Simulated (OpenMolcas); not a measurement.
# Pd³⁺ among point charges: CASSCF and CASPT2 levels and susceptibility, part 2 of 2

How does a field of 3 point charges split the states of Pd³⁺, and what χT follows?

OpenMolcas 26.06; ANO-RCC-VDZP, DKH2, active space 7 electrons in 5 orbitals (4d), orbitals: per spin and parity. Surroundings: 3 point charges of -1 e arranged as a planar triangle (D3h), 1.76 Å from the ion. The steps go on from the part before.

### 6 CASPT2: IPEA 0.25, imaginary shift 0.1 (closed shells correlated: 4s 4p)

Input file a.inp:

```
>>> COPY JOB001 $Project.JobIph
&CASPT2
Multistate=10 1 2 3 4 5 6 7 8 9 10
NoMult
Frozen=14
IPEA=0.25
Imaginary=0.1
MaxIter=60
WThr=0.0 0.3 0.05
PrWF=0.5
NoMix
>>> COPY JOB002 $Project.JobIph
&CASPT2
Multistate=40 1 2 3 4 5 6 7 8 9 10 11 12 13 14 15 16 17 18 19 20 21 22
23 24 25 26 27 28 29 30 31 32 33 34 35 36 37 38 39 40
NoMult
Frozen=14
IPEA=0.25
Imaginary=0.1
MaxIter=60
WThr=0.0 0.3 0.05
PrWF=0.5
NoMix
```

The run is started by

```
$ OMP_NUM_THREADS=1 MOLCAS_MEM=1689 MOLCAS_PROJECT=a pymolcas a.inp > a.log
```

What it wrote:

```text
Orbital specifications:
      -----------------------

      Symmetry species                           1
                                                 a
      Frozen orbitals                           14
      Inactive orbitals                          4
      Active orbitals                            5
      Secondary orbitals                        20
      Deleted orbitals                           0
      Number of basis functions                 43
Type of calculation                        SS-CASPT2
      Fock operator                              state-specific
      IPEA shift                                 0.25
      Real shift                                 0.00
      Imaginary shift                            0.10
      The input orbitals will be transformed to quasi-canonical
Reference energy:       -5042.5999038948
      E2 (Non-variational):      -0.2928211270
      Shift correction:          -0.0001317803
      E2 (Variational):          -0.2929529074
      Total energy:           -5042.8928568021
      Residual norm:              0.0000000787
      Reference weight:           0.94474
      Contributions to the CASPT2 correlation energy
      Active & Virtual Only:         -0.1216536696
      One Inactive Excited:          -0.1229979300
      Two Inactive Excited:          -0.0481695274
Reference energy:       -5042.5932383757
      E2 (Non-variational):      -0.2943129147
      Shift correction:          -0.0001343083
      E2 (Variational):          -0.2944472230
      Total energy:           -5042.8876855987
      Residual norm:              0.0000000756
      Reference weight:           0.94412
      Contributions to the CASPT2 correlation energy
      Active & Virtual Only:         -0.1226574843
      One Inactive Excited:          -0.1232035590
      Two Inactive Excited:          -0.0484518714
::    CASPT2 Root  1     Total energy:  -5042.89285680
::    CASPT2 Root  2     Total energy:  -5042.88768560
::    CASPT2 Root  3     Total energy:  -5042.88768580
::    CASPT2 Root  4     Total energy:  -5042.86605631
::    CASPT2 Root  5     Total energy:  -5042.86549561
::    CASPT2 Root  6     Total energy:  -5042.86324214
::    CASPT2 Root  7     Total energy:  -5042.86319902
::    CASPT2 Root  8     Total energy:  -5042.82305502
::    CASPT2 Root  9     Total energy:  -5042.82305507
::    CASPT2 Root 10     Total energy:  -5042.76964110
Orbital specifications:
      -----------------------

      Symmetry species                           1
                                                 a
      Frozen orbitals                           14
      Inactive orbitals                          4
      Active orbitals                            5
      Secondary orbitals                        20
      Deleted orbitals                           0
      Number of basis functions                 43
Type of calculation                        SS-CASPT2
      Fock operator                              state-specific
      IPEA shift                                 0.25
      Real shift                                 0.00
      Imaginary shift                            0.10
      The input orbitals will be transformed to quasi-canonical
Reference energy:       -5042.5254279805
      E2 (Non-variational):      -0.2982977693
      Shift correction:          -0.0001324881
      E2 (Variational):          -0.2984302575
      Total energy:           -5042.8238582380
      Residual norm:              0.0000000375
      Reference weight:           0.94360
      Contributions to the CASPT2 correlation energy
      Active & Virtual Only:         -0.1217294577
      One Inactive Excited:          -0.1286526517
      Two Inactive Excited:          -0.0479156599
Reference energy:       -5042.5254279805
      E2 (Non-variational):      -0.2981980920
      Shift correction:          -0.0001321160
      E2 (Variational):          -0.2983302081
      Total energy:           -5042.8237581886
      Residual norm:              0.0000000373
      Reference weight:           0.94367
      Contributions to the CASPT2 correlation energy
      Active & Virtual Only:         -0.1217226214
      One Inactive Excited:          -0.1285564089
      Two Inactive Excited:          -0.0479190618
::    CASPT2 Root  1     Total energy:  -5042.82385824
::    CASPT2 Root  2     Total energy:  -5042.82375819
::    CASPT2 Root  3     Total energy:  -5042.81864715
::    CASPT2 Root  4     Total energy:  -5042.81854753
::    CASPT2 Root  5     Total energy:  -5042.81639428
::    CASPT2 Root  6     Total energy:  -5042.81639901
::    CASPT2 Root  7     Total energy:  -5042.81569422
::    CASPT2 Root  8     Total energy:  -5042.81565760
::    CASPT2 Root  9     Total energy:  -5042.81144312
::    CASPT2 Root 10     Total energy:  -5042.81096734
::    CASPT2 Root 11     Total energy:  -5042.81096865
::    CASPT2 Root 12     Total energy:  -5042.80712518
::    CASPT2 Root 13     Total energy:  -5042.80712483
::    CASPT2 Root 14     Total energy:  -5042.80944350
::    CASPT2 Root 15     Total energy:  -5042.78839025
::    CASPT2 Root 16     Total energy:  -5042.78838794
::    CASPT2 Root 17     Total energy:  -5042.78534505
::    CASPT2 Root 18     Total energy:  -5042.78050119
::    CASPT2 Root 19     Total energy:  -5042.78042333
::    CASPT2 Root 20     Total energy:  -5042.78323923
::    CASPT2 Root 21     Total energy:  -5042.78315804
::    CASPT2 Root 22     Total energy:  -5042.77205802
::    CASPT2 Root 23     Total energy:  -5042.77205742
::    CASPT2 Root 24     Total energy:  -5042.77279253
::    CASPT2 Root 25     Total energy:  -5042.77276497
::    CASPT2 Root 26     Total energy:  -5042.76973191
::    CASPT2 Root 27     Total energy:  -5042.77115968
::    CASPT2 Root 28     Total energy:  -5042.77115743
::    CASPT2 Root 29     Total energy:  -5042.73320394
::    CASPT2 Root 30     Total energy:  -5042.73307439
```

This run took 4.9 s in all on 1 thread of Arm Neoverse V1, shared host.

SS-CASPT2: lowest energy less the reference's lowest, -0.2930 hartree; reference weights 0.938 to 0.945.

States without spin-orbit coupling:

```csv
state,degeneracy,E (cm-1),free-ion L (%)
4A2,1,0,F (94)
4E,2,1135,F (91)
4E,2,5944,F (100)
4A1,1,6500,F (100)
4A2,1,6509,F (100)
2E,2,15154,G (73)
4E,2,15320,P (91)
2A2,1,16287,G (83)
2A1,1,16309,G (83)
2E,2,16781,H (100)
2E,2,16939,G (78)
2A1,1,17868,G (73)
2E,2,17973,G (66)
2A2,1,18307,P (86)
2E,2,18816,P (34)
2E,2,22928,H (73)
2A1,1,23596,D (74)
2E,2,24067,H (35)
2A1,1,24659,H (84)
2A2,1,24676,H (84)
2E,2,26354,H (50)
2E,2,26512,H (81)
2E,2,26710,P (49)
2A2,1,27023,H (79)
```

With spin-orbit coupling:

| E (cm-1) | Degeneracy | Label | 2S+1 | g |
| --- | --- | --- | --- | --- |
| 0 | 2 | E1/2 | 4 | 1.67 6.47 6.47 |
| 500 | 2 | E3/2 | 4 | 0.00 0.00 4.96 |
| 1790 | 2 | E1/2 | 4 | 0.00 0.00 7.76 |
| 3620 | 2 | E1/2 | 4 | 1.67 4.60 4.60 |
| 3660 | 2 | E3/2 | 4 | 0.00 0.00 4.84 |
| 5200 | 2 | E1/2 | 4 | 0.00 0.00 9.40 |
| 5220 | 2 | E1/2 | 4 | 2.21 2.21 2.54 |
| 5550 | 2 | E3/2 | 4 | 0.00 0.00 11.89 |
| 6990 | 2 | E1/2 | 4 | 0.00 0.00 5.71 |
| 8410 | 2 | E3/2 | 4 | 0.00 0.00 1.93 |
| 8430 | 2 | E1/2 | 4 | 0.01 0.01 8.47 |
| 9830 | 2 | E1/2 | 4 | 0.05 0.05 1.86 |
| 10150 | 2 | E1/2 | 4 | 0.01 0.01 4.48 |
| 11340 | 2 | E3/2 | 4 | 0.00 0.00 0.32 |
| 16010 | 2 | E1/2 | 4 | 1.38 2.79 2.79 |
| 16060 | 2 | E3/2 | 2 | 0.00 0.00 9.46 |
| 16310 | 2 | E1/2 | 2 | 0.14 0.14 6.71 |
| 16340 | 2 | E3/2 | 4 | 0.00 0.00 3.96 |
| 16370 | 2 | E1/2 | 4 | 0.06 0.06 7.83 |
| 17320 | 2 | E1/2 | 2 | 0.08 0.08 4.69 |
| 17420 | 2 | E1/2 | 4 | 2.38 3.11 3.11 |
| 17700 | 2 | E3/2 | 2 | 0.00 0.00 2.61 |
| 18240 | 2 | E1/2 | 2 | 0.00 0.00 11.98 |
| 18640 | 2 | E1/2 | 2 | 1.01 4.59 4.59 |

Powder χT (cm³ K/mol): 2.72 at 2 K, 2.74 at 5 K, 2.77 at 10 K, 2.84 at 20 K, 3.04 at 50 K, 3.37 at 100 K, 3.68 at 150 K, 3.93 at 200 K, 4.12 at 250 K, 4.26 at 300 K.

### 7 The methods side by side

A. CASSCF
B. SS-CASPT2, IPEA 0.25, imaginary shift 0.1 (closed shells correlated: 4s 4p)

```csv
method,ground state,first state of that spin (cm-1),first gap with spin-orbit (cm-1),χT at 300 K
A,4A2,4E 1463,523.5,4.19
B,4A2,4E 1135,501.6,4.26
```

### 8 Outcome

What follows sums up all 2 parts.

```
                                            quantity                                                                        value
                                              method  SS-CASPT2, IPEA 0.25, imaginary shift 0.1 (closed shells correlated: 4s 4p)
                              spin-free ground state                                              4A2, 1-fold in its orbital part
first state of the same spin within the active space                                                              4E at 1130 cm⁻¹
                                        lowest level                                            2-fold E1/2, g = 1.67, 6.47, 6.47
                                          next level                                                                   501.6 cm⁻¹
                                         χT at 300 K                                                               4.26 cm³ K/mol
                           effective moment at 300 K                                                                      5.84 μB
```

Cost by method:

```csv
method,time of its own steps,time with the reference
A. CASSCF,11 s,11 s
"B. SS-CASPT2, IPEA 0.25, imaginary shift 0.1, +4s 4p",4.9 s,16 s
```

Times are of one thread on a shared host.

**Reading.** The spin-free ground state (4A2) comes to 94 % from free-ion F terms and keeps the highest spin of the shell. χT at 300 K is 4.26, against 1.88 cm³ K/mol for the spin alone, so orbital moment adds to it. An active space of the d shell alone favours high spin; real ions in strong fields can be low spin. CASPT2 does not keep the components of a term degenerate, and the means are used. The field of point charges can differ much from that of real complexes. With metal d orbitals alone active, the gaps between spin states are rough; where two lie within a few thousand cm-1, their order is open. Point charges carry no covalency, so the field is a model and not that of real ligands.
